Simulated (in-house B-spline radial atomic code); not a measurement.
**Lv⁸⁺: excited configurations**

How much energy does it take to promote electrons of Lv⁸⁺ to other shells? Each configuration is solved by itself and compared with the reference.

Program: in-house B-spline radial atomic code version 1. Level of theory: scalar-relativistic (spin-free one-electron X2C) Hartree-Fock, spin-polarised, average of configuration, Fermi nucleus, basis-set limit. These are calculated values, not measurements, unless marked.

### 1 Starting point

```
element       : livermorium (Z = 116)
charge        : +8
electrons     : 108
configuration : [Rn] 5f14 6d6 7s2
Hamiltonian   : scalar-relativistic (X2C)
nucleus       : Fermi, rms radius 6.123 fm
```

Outer shells as boxes (Hund's rule):

[Rn] 5f14 6d6 7s2
```
[Rn] core
5f [↑↓][↑↓][↑↓][↑↓][↑↓][↑↓][↑↓]
6d [↑↓][↑ ][↑ ][↑ ][↑ ]
7s [↑↓]
```

Where spins are not typed, each open shell is filled with up spins first.

The configuration is taken from the isoelectronic series, and need not be the lowest at this charge.

The run's settings:

```ini
Z = 116
electrons = 108.0
configuration = [Rn] 5f14 6d6 7s2
hamiltonian = x2c
method = hf
spin_polarised = True
nucleus = fermi
rms_radius = 6.122588435307758
mass_number = 293
atomic_mass = 293.204583
speed_of_light = 137.035999084
```

The reference is known from an earlier run: -51760.793124 hartree in all. Up to eight levels, counted from the top:

```tsv
orbital	occupation	energy (eV)	<r> (bohr)
5f up	7	-253.43	0.6391
5f down	7	-252.12	0.6349
6p up	3	-222.74	1.027
6p down	3	-213.23	1.016
6d up	5	-137.05	1.272
6d down	1	-131.71	1.281
7s up	1	-117.78	1.668
7s down	1	-113.63	1.706
```

### 2 Run with [Rn] 5f13 6d6 7s2 8d1

Settings: those of step 1 with these lines changed.

```diff
@@ -2,3 +2,3 @@
 electrons = 108.0
-configuration = [Rn] 5f14 6d6 7s2
+configuration = [Rn] 5f13 6d6 7s2 8d1
 hamiltonian = x2c
```

The program writes no log. Results of the run, from its result record (rounded, main fields):

```text
{
  "status": "converged",
  "scf [iteration, energy, orbital gradient]": [
    [1, -51724.5391431, 3.74],
    [2, -51749.8193849, 0.482],
    [3, -51752.9691446, 0.143],
    [4, -51753.2211442, 0.0631],
    [5, -51753.2521555, 0.0132],
    [6, -51753.254736, 0.00401],
    [7, -51753.2549977, 0.000322],
    [8, -51753.2549983, 7.01e-05],
    [9, -51753.2549984, 3.97e-06],
    [10, -51753.2549984, 2.46e-07]
  ],
  "energy [hartree]": {"total": -51753.2549984, "kinetic": 77048.9442705, "nuclear": -145837.303143, "coulomb": 17785.0550615, "exact_exchange": -749.951187609},
  "orbitals [hartree, bohr; first row names the columns]": [
    ["name", "occ", "eps", "<r>"],
    ["1s up", 1.0, -7792.4182, 0.0080552],
    ["1s down", 1.0, -7792.4188, 0.0080552],
    ["2s up", 1.0, -1626.3607, 0.037079],
    ["2s down", 1.0, -1626.3374, 0.037079],
    ["2p up", 3.0, -1214.4402, 0.038313],
    ["2p down", 3.0, -1214.4118, 0.038313],
    ["3s up", 1.0, -448.07301, 0.099848],
    ["3s down", 1.0, -448.04204, 0.099845],
    ["3p up", 3.0, -337.86049, 0.10966],
    ["3p down", 3.0, -337.82267, 0.10965],
    ["3d up", 5.0, -266.33136, 0.10356],
    ["3d down", 5.0, -266.27722, 0.10356],
    ["4s up", 1.0, -136.40504, 0.21472],
    ["4s down", 1.0, -136.36503, 0.21474],
    ["4p up", 3.0, -100.34616, 0.24125],
    ["4p down", 3.0, -100.31266, 0.24124],
    ["4d up", 5.0, -73.23994, 0.25225],
    ["4d down", 5.0, -73.191623, 0.25226],
    ["5s up", 1.0, -41.42879, 0.42431],
    ["5s down", 1.0, -41.29692, 0.42418],
    ["5p up", 3.0, -29.198086, 0.48813],
    ["5p down", 3.0, -29.044854, 0.48828],
    ["4f up", 7.0, -50.275858, 0.23888],
    ["4f down", 7.0, -50.225086, 0.23914],
    ["5d up", 5.0, -19.077899, 0.55093],
    ["5d down", 5.0, -18.885777, 0.5516],
    ["6s up", 1.0, -12.534675, 0.84068],
    ["6s down", 1.0, -12.298328, 0.83286],
    ["6p up", 3.0, -8.7583703, 1.0103],
    ["6p down", 3.0, -8.3674772, 1.0024],
    ["5f up", 7.0, -10.090288, 0.63211],
    ["5f down", 6.0, -9.9749421, 0.62856],
    ["6d up", 5.0, -5.4987475, 1.2376],
    ["6d down", 1.0, -5.2803889, 1.2479],
    ["7s up", 1.0, -4.661722, 1.6236],
    ["7s down", 1.0, -4.4992828, 1.6576],
    ["8d up", 1.0, -1.5414762, 4.1596]
  ],
  "sum_r [bohr^k]": {"-1": 1381.117, "1": 50.03381, "2": 57.51518},
  "energy_minus_base [hartree]": 7.53812525
}
```

Run time: 0.44 s. Hardware: 1 thread, shared host.

energy_minus_base is the energy less that of the reference run.

### 3 Run with [Rn] 5f14 6d5 6f1 7s2

Settings: those of step 2 with these lines changed.

```diff
@@ -2,3 +2,3 @@
 electrons = 108.0
-configuration = [Rn] 5f13 6d6 7s2 8d1
+configuration = [Rn] 5f14 6d5 6f1 7s2
 hamiltonian = x2c
```

Results of the run:

```text
{
  "status": "converged",
  "scf [iteration, energy, orbital gradient]": [
    [1, -51732.8959405, 3.74],
    [2, -51755.8082083, 0.461],
    [3, -51758.5834207, 0.139],
    [4, -51758.7999549, 0.0629],
    [5, -51758.8277663, 0.0123],
    [6, -51758.8298699, 0.00357],
    [7, -51758.830072, 0.000388],
    [8, -51758.8300736, 9.68e-05],
    [9, -51758.8300736, 4.71e-06],
    [10, -51758.8300736, 3.34e-07]
  ],
  "energy [hartree]": {"total": -51758.8300736, "kinetic": 77051.7832686, "nuclear": -145915.183746, "coulomb": 17856.7124787, "exact_exchange": -752.142075054},
  "orbitals [hartree, bohr; first row names the columns]": [
    ["name", "occ", "eps", "<r>"],
    ["1s up", 1.0, -7791.7341, 0.0080552],
    ["1s down", 1.0, -7791.7351, 0.0080552],
    ["2s up", 1.0, -1625.6465, 0.037079],
    ["2s down", 1.0, -1625.6211, 0.037078],
    ["2p up", 3.0, -1213.7239, 0.038312],
    ["2p down", 3.0, -1213.6932, 0.038312],
    ["3s up", 1.0, -447.30297, 0.099846],
    ["3s down", 1.0, -447.29081, 0.099845],
    ["3p up", 3.0, -337.08895, 0.10966],
    ["3p down", 3.0, -337.07516, 0.10965],
    ["3d up", 5.0, -265.56136, 0.10356],
    ["3d down", 5.0, -265.53304, 0.10357],
    ["4s up", 1.0, -135.65313, 0.21475],
    ["4s down", 1.0, -135.62265, 0.21476],
    ["4p up", 3.0, -99.60294, 0.24128],
    ["4p down", 3.0, -99.577299, 0.24129],
    ["4d up", 5.0, -72.498663, 0.2523],
    ["4d down", 5.0, -72.458891, 0.25235],
    ["5s up", 1.0, -40.70779, 0.42467],
    ["5s down", 1.0, -40.631884, 0.42482],
    ["5p up", 3.0, -28.501897, 0.48903],
    ["5p down", 3.0, -28.428761, 0.4895],
    ["4f up", 7.0, -49.526059, 0.23897],
    ["4f down", 7.0, -49.504114, 0.23895],
    ["5d up", 5.0, -18.413755, 0.55306],
    ["5d down", 5.0, -18.333452, 0.55377],
    ["6s up", 1.0, -12.026179, 0.84844],
    ["6s down", 1.0, -11.795582, 0.83619],
    ["6p up", 3.0, -8.3391791, 1.0247],
    ["6p down", 3.0, -7.8842319, 1.0093],
    ["5f up", 7.0, -9.4735401, 0.63865],
    ["5f down", 7.0, -9.4052154, 0.63349],
    ["6d up", 5.0, -5.1827927, 1.2651],
    ["6f up", 1.0, -2.8563399, 1.7834],
    ["7s up", 1.0, -4.4205044, 1.6521],
    ["7s down", 1.0, -4.1961554, 1.699]
  ],
  "sum_r [bohr^k]": {"-1": 1381.784, "1": 47.43051, "2": 41.59758},
  "energy_minus_base [hartree]": 1.96304998
}
```

Run time: 0.36 s. Hardware: 1 thread, shared host.

### 4 Run with [Xe] 4f14 5d10 5f14 6s2 6p5 6d7 7s2

Settings: those of step 3 with these lines changed.

```diff
@@ -2,3 +2,3 @@
 electrons = 108.0
-configuration = [Rn] 5f14 6d5 6f1 7s2
+configuration = [Xe] 4f14 5d10 5f14 6s2 6p5 6d7 7s2
 hamiltonian = x2c
```

Results of the run:

```text
{
  "status": "converged",
  "scf [iteration, energy, orbital gradient]": [
    [1, -51731.3522594, 3.75],
    [2, -51754.575388, 0.466],
    [3, -51757.573717, 0.139],
    [4, -51757.8038265, 0.063],
    [5, -51757.8329503, 0.0119],
    [6, -51757.8352208, 0.00412],
    [7, -51757.8354374, 0.000367],
    [8, -51757.8354387, 7.6e-05],
    [9, -51757.8354388, 3.76e-06],
    [10, -51757.8354388, 2.93e-07]
  ],
  "energy [hartree]": {"total": -51757.8354388, "kinetic": 77048.5618744, "nuclear": -145915.403672, "coulomb": 17860.2111849, "exact_exchange": -751.204825882},
  "orbitals [hartree, bohr; first row names the columns]": [
    ["name", "occ", "eps", "<r>"],
    ["1s up", 1.0, -7791.7263, 0.0080552],
    ["1s down", 1.0, -7791.7174, 0.0080551],
    ["2s up", 1.0, -1625.6032, 0.037078],
    ["2s down", 1.0, -1625.5823, 0.037078],
    ["2p up", 3.0, -1213.6811, 0.038312],
    ["2p down", 3.0, -1213.6522, 0.038312],
    ["3s up", 1.0, -447.26365, 0.099846],
    ["3s down", 1.0, -447.24937, 0.099847],
    ["3p up", 3.0, -337.04993, 0.10966],
    ["3p down", 3.0, -337.03319, 0.10966],
    ["3d up", 5.0, -265.5179, 0.10356],
    ["3d down", 5.0, -265.49869, 0.10357],
    ["4s up", 1.0, -135.61658, 0.21475],
    ["4s down", 1.0, -135.58312, 0.21477],
    ["4p up", 3.0, -99.566963, 0.24128],
    ["4p down", 3.0, -99.536206, 0.24131],
    ["4d up", 5.0, -72.46144, 0.2523],
    ["4d down", 5.0, -72.429614, 0.25233],
    ["5s up", 1.0, -40.667595, 0.42467],
    ["5s down", 1.0, -40.591601, 0.42493],
    ["5p up", 3.0, -28.461235, 0.48904],
    ["5p down", 3.0, -28.390048, 0.48989],
    ["4f up", 7.0, -49.487804, 0.23897],
    ["4f down", 7.0, -49.471834, 0.23895],
    ["5d up", 5.0, -18.372233, 0.55305],
    ["5d down", 5.0, -18.305904, 0.55295],
    ["5f up", 7.0, -9.4279698, 0.6382],
    ["5f down", 7.0, -9.3671505, 0.63356],
    ["6s up", 1.0, -11.974519, 0.84698],
    ["6s down", 1.0, -11.644212, 0.83706],
    ["6p up", 3.0, -8.2673855, 1.0221],
    ["6p down", 2.0, -7.899153, 1.0157],
    ["6d up", 5.0, -5.086799, 1.2635],
    ["6d down", 2.0, -4.8472881, 1.282],
    ["7s up", 1.0, -4.3473719, 1.6615],
    ["7s down", 1.0, -4.2080165, 1.6988]
  ],
  "sum_r [bohr^k]": {"-1": 1381.787, "1": 47.20181, "2": 40.58911},
  "energy_minus_base [hartree]": 2.95768482
}
```

Run time: 0.42 s. Hardware: 1 thread, shared host.

Radial density 4πr²n(r) and radial functions P(r) = rR(r):

```tsv
r (bohr)	4πr²n	6p down	6d down
0.00127	167.3	0.0188	0.0001
0.00199	203.7	0.0327	0.0003
0.00310	223.5	0.0565	0.0010
0.00484	213.2	0.0961	0.0029
0.00755	175.6	0.1565	0.0083
0.0118	155.1	0.2327	0.0234
0.0184	202.5	0.2867	0.0607
0.0286	248.8	0.2271	0.1378
0.0447	198.3	-0.0406	0.2508
0.0697	225.3	-0.3502	0.2885
0.109	213.3	-0.1460	0.0363
0.170	180.1	0.4635	-0.3654
0.265	142.9	0.0383	-0.1234
0.413	81.89	-0.7062	0.5517
0.644	58.67	0.4276	0.0418
1.00	24.26	1.2112	-0.9652
1.57	7.977	0.5013	-0.8122
2.44	0.7229	0.0526	-0.2033
3.81	0.004268	0.0009	-0.0105
5.95	2.856e-07	0.0000	-0.0001
```

On the record's full grid the radial density has clear maxima near r = 0.0031, 0.029, 0.087, 0.21 bohr.

(Part 1 of 2 ends here.)
